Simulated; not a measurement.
# FrF (zincblende): a single-point run

Aim: a sound single-point run of FrF (zincblende). The structure is shown as the input types it.

Computed with an electronic-structure code (Kohn-Sham DFT, with the functional, basis and potentials that each input names (as first typed), unless a step's input says otherwise).

1 further run of the same task is left out (set aside as unsound or not needed).

**1. The starting structure**

The structure is cubic, space group F-43m (No. 216). Conventional cell: a = 6.647 Å, b = 6.647 Å, c = 6.647 Å, α = 90.00°, β = 90.00°, γ = 90.00°. Around Fr (site symmetry -43m) lie 4 F at 2.88 Å. F (site symmetry -43m) has 4 Fr at 2.88 Å as nearest neighbours.

As a file:

```xyz
2
Lattice="0.0000 3.3236 3.3236 3.3236 0.0000 3.3236 3.3236 3.3236 0.0000" Properties=species:S:1:pos:R:3 pbc="T T T"
Fr    0.0000    0.0000    0.0000
F     1.6618    1.6618    1.6618
```

**2. The calculation**

The input, input.yaml:

```yaml
crystal:
  lattice:
    - [0.0, 3.3235543836, 3.3235543836]
    - [3.3235543836, 0.0, 3.3235543836]
    - [3.3235543836, 3.3235543836, 0.0]
  atoms:
    - { symbol: Fr, position: [0.0, 0.0, 0.0] }
    - { symbol: F, position: [0.25, 0.25, 0.25] }
basis:
  ecutwfc: 600
  ecutrho_ratio: 5
kpoints:
  mp_grid: { grid: [6, 6, 6] }
hamiltonian:
  xc: pbesol
  hubbard: { sites: [{ species: Fr, l: f, u_eff: 30.0 }] }
scf:
  occupations: { method: gaussian, width: 0.05 }
  max_iter: 50
output:
  forces: true
  stress: true
```

Run with:

```console
> dft run input.yaml --threads 4 --pin off --max-ram 4096MiB --backend cpu --events-out ev --progress --plain --runs-dir out
```

What happens when this is run?

Nothing was computed: the input was turned down at the start. It says: «inconsistent input (hamiltonian.hubbard.sites[].l, hamiltonian.hubbard.sites[].shell): the file of Fr doesn't list 5f, and it can't be added: PBE doesn't bind the shell 5f of the free atom, whose level lies at +0.81 eV ...»

In the input, hamiltonian.hubbard.sites is [{species: Fr, l: f, u_eff: 30.0}]. U was placed on a shell that is absent, full or empty, where it has nothing to correct.

Fix: delete hamiltonian.hubbard.sites.
